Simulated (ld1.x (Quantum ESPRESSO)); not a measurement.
**Terbium: generating and testing a TM potential**

Aim: build the potential from the settings below, then test how well it stands in for the atom: other configurations, scattering, ghost states and the plane-wave cutoff that it needs.

Method: ld1.x (Quantum ESPRESSO) 7.5, PBE, scalar-relativistic.

## Step 1: The design

The settings as typed:

```json
{"element": "terbium (Tb, Z = 65)", "type": "norm-conserving Troullier–Martins (Kleinman–Bylander form)", "frozen core": "[Xe]", "valence charge": "11", "reference configuration": "4f9 5d0 6s2 6p0", "partial waves": "6s (bound): rc 3.05 bohr; 6p (bound, empty): rc 3.15 bohr; 4f (bound): rc 1.40 bohr; 5d (bound, empty): rc 2.40 bohr", "local potential": "the d channel", "core correction": "a·sin(br)/r model core, default radius (core density twice the valence density)"}
```

The outer shells as boxes (Hund's rule for the drawing; the calculation is spin-unpolarised):

```
[Xe] core
4f [↑↓][↑↓][↑ ][↑ ][↑ ][↑ ][↑ ]
5d [  ][  ][  ][  ][  ]
6s [↑↓]
6p [  ][  ][  ]
```

An earlier all-electron run gives the scale for the radii.

All-electron outer shells of the reference configuration (PBE, scalar-relativistic, ld1.x):

| shell | level (eV) | outermost node (bohr) | outermost maximum (bohr) |
| --- | --- | --- | --- |
| 5s | -47.48 | 0.64 | 1.18 |
| 5p | -24.83 | 0.69 | 1.35 |
| 6s | -3.70 | 1.60 | 3.54 |
| 4f | -3.03 | – | 0.56 |
| 5d | -1.30 | 0.78 | 2.12 |
| 6p | -1.17 | 1.96 | 4.83 |

## Step 2: Generating the potential

Contents of Tb.in:

```
 &input
   title='Tb', zed=65., rel=1, dft='PBE', iswitch=3,
   config='[Xe] 4f9 5d0 6s2 6p0',
   nld=4, rlderiv=3.40, eminld=-2.0, emaxld=5.0, deld=0.02
 /
 &inputp
   pseudotype=2, tm=.true., lloc=2,
   nlcc=.true.,
   file_pseudopw='Tb.UPF', file_wfcaegen='ae.wfc', file_wfcncgen='nc.wfc', file_beta='beta', file_chi='chi'
 /
4
6S  1  0   2.00   0.00  3.05  3.05  0.0
6P  2  1   0.00   0.00  3.15  3.15  0.0
4F  4  3   9.00   0.00  1.40  1.40  0.0
5D  3  2   0.00   0.00  2.40  2.40  0.0
 &test
   configts(1)='4f9 5d0 6s2 6p0'
 /
```

Started as:

```console
$ ld1.x < Tb.in > Tb.out
```

The output, Tb.out (without the banner and most projector matrices):

```text
     Program LD1 v.7.5
     --------------------------- All-electron run ----------------------------

     Tb
     scalar relativistic calculation

     atomic number is 65.00
     dft =PBE   lsd =0 sic =0 latt =0  beta=0.20 tr2=1.0E-14
     Exchange-correlation= PBE
                           (   1   4   3   4   0   0   0)
     mesh =1263 r(mesh) =  99.54529 a.u. xmin = -7.00 dx = 0.01250
     1 Ry =  13.60569312 eV, c = 137.03599908

     n l     nl                  e(Ry)          e(Ha)          e(eV)
     1 0     1S 1( 2.00)     -3811.8057     -1905.9029    -51862.2592
     2 0     2S 1( 2.00)      -631.8709      -315.9354     -8597.0414
     2 1     2P 1( 6.00)      -561.4285      -280.7143     -7638.6239
     3 0     3S 1( 2.00)      -140.1452       -70.0726     -1906.7726
     3 1     3P 1( 6.00)      -118.4253       -59.2126     -1611.2582
     4 0     4S 1( 2.00)       -27.7556       -13.8778      -377.6348
     4 1     4P 1( 6.00)       -20.6065       -10.3033      -280.3658
     3 2     3D 1(10.00)       -90.1443       -45.0722     -1226.4764
     5 0     5S 1( 2.00)        -3.4900        -1.7450       -47.4834
     5 1     5P 1( 6.00)        -1.8249        -0.9125       -24.8292
     4 2     4D 1(10.00)       -10.7983        -5.3992      -146.9188
     4 3     4F 1( 9.00)        -0.2226        -0.1113        -3.0293
     5 2     5D 1( 0.00)        -0.0956        -0.0478        -1.3001
     6 0     6S 1( 2.00)        -0.2723        -0.1361        -3.7045
     6 1     6P 1( 0.00)        -0.0861        -0.0431        -1.1719

     final scf error:  9.3E-15 reached in  29 iterations

     Etot =  -23417.890058 Ry,  -11708.945029 Ha, -318616.625721 eV

     Ekin =   25206.987023 Ry,   12603.493512 Ha,  342958.529995 eV
     Encl =  -57232.422066 Ry,  -28616.211033 Ha, -778686.771319 eV
     Eh   =    9119.289929 Ry,    4559.644965 Ha,  124074.260275 eV
     Exc  =    -511.744945 Ry,    -255.872472 Ha,   -6962.644673 eV

     normalization and overlap integrals

     s(1S/1S) =  1.000000  <r> =   0.0215  <r2> =    0.0006  r(max) =   0.0136
     s(2S/2S) =  1.000000  <r> =   0.0915  <r2> =    0.0099  r(max) =   0.0772
     s(2P/2P) =  1.000000  <r> =   0.0809  <r2> =    0.0080  r(max) =   0.0632
     s(3S/3S) =  1.000000  <r> =   0.2393  <r2> =    0.0655  r(max) =   0.2205
     s(3P/3P) =  1.000000  <r> =   0.2381  <r2> =    0.0657  r(max) =   0.2150
     s(4S/4S) =  1.000000  <r> =   0.5414  <r2> =    0.3309  r(max) =   0.5031
     s(4P/4P) =  1.000000  <r> =   0.5736  <r2> =    0.3743  r(max) =   0.5289
     s(3D/3D) =  1.000000  <r> =   0.2165  <r2> =    0.0551  r(max) =   0.1761
     s(5S/5S) =  1.000000  <r> =   1.3267  <r2> =    1.9829  r(max) =   1.1772
     s(5P/5P) =  1.000000  <r> =   1.5733  <r2> =    2.8232  r(max) =   1.3507
     s(4D/4D) =  1.000000  <r> =   0.6238  <r2> =    0.4517  r(max) =   0.5491
     s(4F/4F) =  1.000000  <r> =   0.9101  <r2> =    1.1651  r(max) =   0.5561
     s(5D/5D) =  1.000000  <r> =   3.4626  <r2> =   15.4701  r(max) =   2.1183
     s(6S/6S) =  1.000000  <r> =   4.1636  <r2> =   19.7612  r(max) =   3.5364
     s(6P/6P) =  1.000000  <r> =   5.9742  <r2> =   41.2636  r(max) =   4.8337

     ------------------------ End of All-electron run ------------------------

     --------------------- Generating NC pseudopotential ---------------------

      Generating local pot.: lloc=2, matching radius rcloc =   2.4000

      Computing core charge for nlcc:

       r > 0.86 : true rho core
       r < 0.86 : rho core = a sin(br)/r    a=  29.55  b=   2.94

      Integrated core pseudo-charge :  18.53

      Wfc   6S  rcut= 3.082  Using Troullier-Martins method

      Wfc   6P  rcut= 3.160  Using Troullier-Martins method

      Wfc   4F  rcut= 1.385  Using Troullier-Martins method

     ------------------- End of pseudopotential generation -------------------

     [... the all-electron block is printed once more ...]


     Computing logarithmic derivative in   3.38510
     Computing logarithmic derivative in   3.38510
     Computing the partial wave expansion
     R is outside the sphere for l=    0 j= 0.00
     R is outside the sphere for l=    1 j= 0.00
       no projector for channel:   2
     R is outside the sphere for l=    3 j= 0.00

     ---------------------- Testing the pseudopotential ----------------------

     Tb
     scalar relativistic calculation

     atomic number is 65.00   valence charge is 11.00
     dft =PBE   lsd =0 sic =0 latt =0  beta=0.20 tr2=1.0E-14
     mesh =1263 r(mesh) =  99.54529 xmin = -7.00 dx = 0.01250

     n l     nl             e AE (Ry)        e PS (Ry)    De AE-PS (Ry)
     4 3     4F   1( 9.00)       -0.22265       -0.22265       -0.00000
     3 2     5D   1( 0.00)       -0.09556       -0.09556       -0.00000
     1 0     6S   1( 2.00)       -0.27228       -0.27228        0.00000
     2 1     6P   1( 0.00)       -0.08613       -0.08613       -0.00000

     eps = 1.1E-15  iter =  7

     Etot =  -23417.890058 Ry,  -11708.945029 Ha, -318616.625721 eV
     Etotps =  -124.369182 Ry,     -62.184591 Ha,   -1692.128922 eV

     Ekin =     246.183541 Ry,     123.091770 Ha,    3349.497704 eV
     Encl =    -209.655000 Ry,    -104.827500 Ha,   -2852.501587 eV
     Ehrt =      90.169366 Ry,      45.084683 Ha,    1226.816728 eV
     Ecxc =     -58.398792 Ry,     -29.199396 Ha,    -794.556040 eV
     (Ecc =     -33.446571 Ry,     -16.723286 Ha,    -455.063782 eV)
     Epseu=    -192.668297 Ry,     -96.334149 Ha,   -2621.385728 eV

     ---------------------- End of pseudopotential test ----------------------
```

It took 2.5 s on 1 thread of Neoverse-V1, shared host. This counts the later configuration tests of the new file too.

All-electron and pseudo partial waves u(r) = r·R(r), from the program's wave files:

```tsv
r (bohr)	6s AE	6s PS
0.158	-0.0958	0.0094
0.315	0.0716	0.0193
0.473	0.1383	0.0301
0.630	-0.0039	0.0422
0.788	-0.1566	0.0564
0.945	-0.2361	0.0730
1.102	-0.2411	0.0928
1.260	-0.1920	0.1166
1.418	-0.1114	0.1448
1.575	-0.0175	0.1775
1.732	0.0783	0.2149
1.890	0.1695	0.2568
2.047	0.2510	0.3014
2.205	0.3221	0.3476
2.362	0.3816	0.3925
2.520	0.4307	0.4342
2.678	0.4697	0.4704
2.835	0.4995	0.4996
2.992	0.5215	0.5215
3.150	0.5367	0.5367
3.308	0.5459	0.5459
3.465	0.5498	0.5498
3.622	0.5492	0.5492
3.780	0.5446	0.5446
3.938	0.5365	0.5365
4.095	0.5257	0.5257
```

## Step 3: Transferability test

Contents of Tb.test.in:

```
 &input
   title='Tb', zed=65., rel=1, dft='PBE', iswitch=2,
   config='[Xe] 4f9 5d0 6s2 6p0'
 /
 &test
   file_pseudo='Tb.UPF', nconf=8,
   configts(1)='4f9 5d0 6s2 6p0',
   configts(2)='4f9 5d0 6s1 6p0',
   configts(3)='4f9 5d0 6s0 6p0',
   configts(4)='4f8 5d0 6s0 6p0',
   configts(5)='4f9 5d1 6s1 6p0',
   configts(6)='4f10 5d0 6s0 6p0',
   configts(7)='4f9 5d0 6s0 6p2',
   configts(8)='4f9 5d0 6s1 6p1'
 /
```

Started as:

```console
$ ld1.x < Tb.test.in > Tb.test.out
```

Tb.test.out, the pseudopotential blocks, each with the warnings that came before it:

```text
     ---------------------- Testing the pseudopotential ----------------------

     Tb
     scalar relativistic calculation

     atomic number is 65.00   valence charge is 11.00
     dft =PBE   lsd =0 sic =0 latt =0  beta=0.20 tr2=1.0E-14
     mesh =1263 r(mesh) =  99.54529 xmin = -7.00 dx = 0.01250

     n l     nl             e AE (Ry)        e PS (Ry)    De AE-PS (Ry)
     4 3     4F   1( 9.00)       -0.22265       -0.22265       -0.00000
     3 2     5D   1( 0.00)       -0.09556       -0.09556       -0.00000
     1 0     6S   1( 2.00)       -0.27228       -0.27228        0.00000
     2 1     6P   1( 0.00)       -0.08613       -0.08613       -0.00000

     eps = 8.2E-15  iter =  7

     Etot =  -23417.890058 Ry,  -11708.945029 Ha, -318616.625721 eV
     Etotps =  -124.369184 Ry,     -62.184592 Ha,   -1692.128948 eV

     Ekin =     246.183537 Ry,     123.091769 Ha,    3349.497659 eV
     Encl =    -209.655000 Ry,    -104.827500 Ha,   -2852.501593 eV
     Ehrt =      90.169367 Ry,      45.084683 Ha,    1226.816733 eV
     Ecxc =     -58.398792 Ry,     -29.199396 Ha,    -794.556039 eV
     (Ecc =     -33.446571 Ry,     -16.723286 Ha,    -455.063782 eV)
     Epseu=    -192.668296 Ry,     -96.334148 Ha,   -2621.385708 eV

     ---------------------- End of pseudopotential test ----------------------

     Warning: n=2, l=1 expected 0 nodes, found 1
     ---------------------- Testing the pseudopotential ----------------------

     Tb
     [...]
     n l     nl             e AE (Ry)        e PS (Ry)    De AE-PS (Ry)
     4 3     4F   1( 9.00)       -0.68946       -0.68839       -0.00106
     3 2     5D   1( 0.00)       -0.51132       -0.51287        0.00154
     1 0     6S   1( 1.00)       -0.64230       -0.64357        0.00127
     2 1     6P   1( 0.00)       -0.39677       -0.39677        0.00000

     eps = 4.8E-16  iter =  9

     Etot =  -23417.437082 Ry,  -11708.718541 Ha, -318610.462666 eV
     Etotps =  -123.915581 Ry,     -61.957790 Ha,   -1685.957363 eV
     dEtot_ae =       0.452976 Ry
     dEtot_ps =       0.453603 Ry,   Delta E=      -0.000627 Ry

     [...]
     ---------------------- End of pseudopotential test ----------------------

     ---------------------- Testing the pseudopotential ----------------------

     Tb
     [...]
     n l     nl             e AE (Ry)        e PS (Ry)    De AE-PS (Ry)
     4 3     4F   1( 9.00)       -1.23653       -1.23881        0.00228
     3 2     5D   1( 0.00)       -0.99868       -1.00702        0.00834  !
     1 0     6S   1( 0.00)       -1.05344       -1.06114        0.00770  !
     2 1     6P   1( 0.00)       -0.73916       -0.73916        0.00000

     eps = 8.3E-16  iter =  7

     Etot =  -23416.590081 Ry,  -11708.295041 Ha, -318598.938634 eV
     Etotps =  -123.064885 Ry,     -61.532442 Ha,   -1674.383058 eV
     dEtot_ae =       1.299977 Ry
     dEtot_ps =       1.304299 Ry,   Delta E=      -0.004322 Ry

     [...]
     ---------------------- End of pseudopotential test ----------------------

     BEWARE! Errors in PS-KS equations
     Warning: n=1, l=0 expected 0 nodes, found 1
     Warning: n=4, l=3 expected 0 nodes, found 1
     ---------------------- Testing the pseudopotential ----------------------

     Tb
     [...]
     n l     nl             e AE (Ry)        e PS (Ry)    De AE-PS (Ry)
     4 3     4F   1( 8.00)       -2.51531       -2.73816        0.22284  !
     3 2     5D   1( 0.00)       -1.82132       -1.90306        0.08173  !
     1 0     6S   1( 0.00)       -1.67715       -1.67715        0.00000
     2 1     6P   1( 0.00)       -1.27135       -1.27135        0.00000

     eps = 2.8E-15  iter =  7

     Etot =  -23414.730380 Ry,  -11707.365190 Ha, -318573.636102 eV
     Etotps =  -121.105303 Ry,     -60.552651 Ha,   -1647.721587 eV
     dEtot_ae =       3.159679 Ry
     dEtot_ps =       3.263881 Ry,   Delta E=      -0.104202 Ry

     [...]
     ---------------------- End of pseudopotential test ----------------------

     ---------------------- Testing the pseudopotential ----------------------

     Tb
     [...]
     n l     nl             e AE (Ry)        e PS (Ry)    De AE-PS (Ry)
     4 3     4F   1( 9.00)       -0.16516       -0.15245       -0.01271  !
     3 2     5D   1( 1.00)       -0.06939       -0.06873       -0.00065
     1 0     6S   1( 1.00)       -0.25509       -0.25657        0.00147
     2 1     6P   1( 0.00)       -0.08227       -0.08024       -0.00203

     eps = 7.4E-15  iter = 12

     Etot =  -23417.708250 Ry,  -11708.854125 Ha, -318614.152090 eV
     Etotps =  -124.185925 Ry,     -62.092962 Ha,   -1689.635583 eV
     dEtot_ae =       0.181809 Ry
     dEtot_ps =       0.183259 Ry,   Delta E=      -0.001450 Ry

     [...]
     ---------------------- End of pseudopotential test ----------------------

     BEWARE! Errors in PS-KS equations
     Warning: n=3, l=2 expected 0 nodes, found 1
     ---------------------- Testing the pseudopotential ----------------------

     Tb
     [...]
     n l     nl             e AE (Ry)        e PS (Ry)    De AE-PS (Ry)
     4 3     4F   1(10.00)       -0.26556       -0.02741       -0.23816  !
     3 2     5D   1( 0.00)       -0.35798       -0.35798        0.00000
     1 0     6S   1( 0.00)       -0.54316       -0.54316        0.00000
     2 1     6P   1( 0.00)       -0.32901       -0.32901        0.00000

     eps = 5.4E-27  iter =  7

     Etot =  -23417.306725 Ry,  -11708.653362 Ha, -318608.689064 eV
     Etotps =   -33.720631 Ry,     -16.860316 Ha,    -458.792561 eV
     dEtot_ae =       0.583334 Ry
     dEtot_ps =      90.648552 Ry,   Delta E=     -90.065219 Ry

     [...]
     ---------------------- End of pseudopotential test ----------------------

     BEWARE! Errors in PS-KS equations
     ---------------------- Testing the pseudopotential ----------------------

     Tb
     [...]
     n l     nl             e AE (Ry)        e PS (Ry)    De AE-PS (Ry)
     4 3     4F   1( 9.00)       -0.41851       -0.00065       -0.41787  !
     3 2     5D   1( 0.00)       -0.23789       -0.23789        0.00000
     1 0     6S   1( 0.00)       -0.37724       -0.37724        0.00000
     2 1     6P   1( 2.00)       -0.16841       -0.28890        0.12049  !

     eps = 4.6E-17  iter = 63

     Etot =  -23417.494662 Ry,  -11708.747331 Ha, -318611.246079 eV
     Etotps =   -34.030177 Ry,     -17.015089 Ha,    -463.004147 eV
     dEtot_ae =       0.395396 Ry
     dEtot_ps =      90.339007 Ry,   Delta E=     -89.943610 Ry

     [...]
     ---------------------- End of pseudopotential test ----------------------

     ---------------------- Testing the pseudopotential ----------------------

     Tb
     [...]
     n l     nl             e AE (Ry)        e PS (Ry)    De AE-PS (Ry)
     4 3     4F   1( 9.00)       -0.32500       -0.33271        0.00771  !
     3 2     5D   1( 0.00)       -0.17041       -0.17530        0.00489
     1 0     6S   1( 1.00)       -0.32952       -0.33226        0.00274
     2 1     6P   1( 1.00)       -0.13148       -0.13199        0.00051

     eps = 7.3E-15  iter = 13

     Etot =  -23417.697965 Ry,  -11708.848982 Ha, -318614.012157 eV
     Etotps =  -124.176114 Ry,     -62.088057 Ha,   -1689.502104 eV
     dEtot_ae =       0.192093 Ry
     dEtot_ps =       0.193069 Ry,   Delta E=      -0.000976 Ry

     [...]
     ---------------------- End of pseudopotential test ----------------------
```

3 tests gave no usable energy difference (4f8 5d0 6s0 6p0; 4f10 5d0 6s0 6p0; 4f9 5d0 6s0 6p2).

Energies count from the reference configuration 4f9 5d0 6s2 6p0; the error is all-electron less pseudo. A star marks tests that logged a warning.

```tsv
valence configuration	charge	ΔE all-electron (eV)	error AE − PS (meV)
4f9 5d0 6s1 6p0 *	+1	6.163	-8.5
4f9 5d0 6s0 6p0	+2	17.687	-59
4f9 5d1 6s1 6p0	0	2.474	-20
4f9 5d0 6s1 6p1	0	2.614	-13
```

## Step 4: Does it scatter like the atom?

Taken from the files of the generation run. The phase is arctan(r·u′/u) with u = r·R, unwrapped, with energies in Ry. A pole is an energy at which the radial function vanishes at the test radius. The pseudo phase is shifted by a multiple of π to meet the all-electron one at the reference energy. Levels narrower than the energy grid can be missing from the poles. The last column is the largest difference on the grid between −1 and +1 Ry.

```tsv
channel	radius (bohr)	reference (Ry)	poles AE	poles PS	window around the reference with phases within 0.05 rad (Ry)	largest difference near zero (rad)
s	3.38	-0.27	1.31	-1.92, 1.19, 4.50	-1.9 to 1.8	0.013
p	3.38	-0.09	-1.77, 2.33	-0.17, 2.68	-0.2 to 0.1	3.109
d	3.38	-0.10	0.39, 4.22	0.39, 4.14	below 1.9	0.001
f	3.38	-0.22	-0.20, 2.66	-0.20, 2.83	below 1.0	0.029
```

Phases (rad) along the scan:

```tsv
E (Ry)	p AE	p PS	f AE	f PS
-2.00	1.193	1.347	1.387	1.387
-1.52	-1.752	1.313	1.367	1.367
-1.04	-1.838	1.260	1.339	1.339
-0.56	-1.939	1.167	1.289	1.290
-0.08	-2.167	-2.167	-1.842	-1.841
0.40	-3.052	-2.836	-1.999	-1.994
0.88	-4.223	-4.013	-2.365	-2.336
1.36	-4.525	-4.429	-3.754	-3.642
1.84	-4.642	-4.582	-4.450	-4.407
2.32	-4.711	-4.666	-4.639	-4.610
2.80	-4.763	-4.727	-4.738	-4.707
3.28	-4.816	-4.787	-4.822	-4.778
3.76	-4.884	-4.874	-4.941	-4.853
4.24	-5.007	-5.104	-5.277	-4.973
4.72	-5.385	-6.841	-6.969	-5.316
```

## Step 5: Plane-wave convergence, by spherical Bessel functions

A separate test, outside the generator: the pseudo-atom's Hamiltonian at the reference potential is diagonalised in spherical Bessel functions j_l(qr) that vanish at 20 bohr, with q² up to the cutoff.

All-electron valence levels (Ry): 6s -0.2723, 6p -0.0861, 4f -0.2226, 5d -0.0956. The lowest levels of each channel (Ry) by cutoff; the last column sums, over occupied levels, occupation times the distance from the level at 400 Ry. A positive value at high cutoff is not a bound level.

```tsv
cutoff (Ry)	s #1	s #2	p #1	p #2	f #1	d #1	Σ f·Δε (mRy)
8	-1.7145	-0.2718	-0.0867	0.0481	0.0939	-0.0621	2849.4
18	-1.9370	-0.2723	-0.1736	-0.0860	0.0939	-0.0951	2848.4
35	-1.9374	-0.2723	-0.1763	-0.0861	0.0939	-0.0955	2848.3
55	-1.9375	-0.2723	-0.1767	-0.0861	0.0939	-0.0956	2848.3
90	-1.9375	-0.2723	-0.1767	-0.0861	0.0938	-0.0956	2848.1
140	-1.9375	-0.2723	-0.1767	-0.0861	-0.1014	-0.0956	1091.3
230	-1.9375	-0.2723	-0.1767	-0.0861	-0.2222	-0.0956	4.0
400	-1.9375	-0.2723	-0.1767	-0.0861	-0.2226	-0.0956	0.0
```

The sum stays within 10 mRy from 230 Ry and within 1 mRy only somewhere over 300 Ry. The sum leaves out empty levels, which can need more. Ghost test: ghost states, bound below the all-electron valence or empty levels of the same l: s at -26.4 eV, p at -2.40 eV.

## Step 6: Outcome

| quantity | value |
| --- | --- |
| cutoffs for 10 and 1 mRy, occupied levels | 230 Ry and over 300 Ry |
| bound ghosts | s at -26.36 eV, p at -2.40 eV |
| largest test error (AE − PS) | -59 meV, for 4f9 5d0 6s0 6p0 (3 tests unsolved) |
| largest phase difference near zero energy, channels read | 3.109 rad |

What this shows: A bound ghost (s, p) makes it unfit for use: electrons can fall into a state that the atom doesn't have. By total energies transferability is fair where solved: the largest error is 59 meV on 17.7 eV, for 4f9 5d0 6s0 6p0. Of the tests 3 gave no usable energy difference, which is a warning in itself. It counts as very hard, with 230 Ry needed at the looser tolerance. The tighter tolerance needs over 300 Ry, and converged work needs a cutoff nearer that. The slowest occupied level is 4f: taken alone it needs 230 Ry to come within 1 mRy, against 8 Ry for 6s. Near zero energy the largest phase difference among the channels read is 3.11 rad, in the p channel. A step near π is an extra or missing state, not a misfit of shape. The pseudo curves have poles with no partner nearby in the atom's: s at -1.92 Ry, p at -0.17 Ry. These are tests on the free atom; a crystal test is still owed.
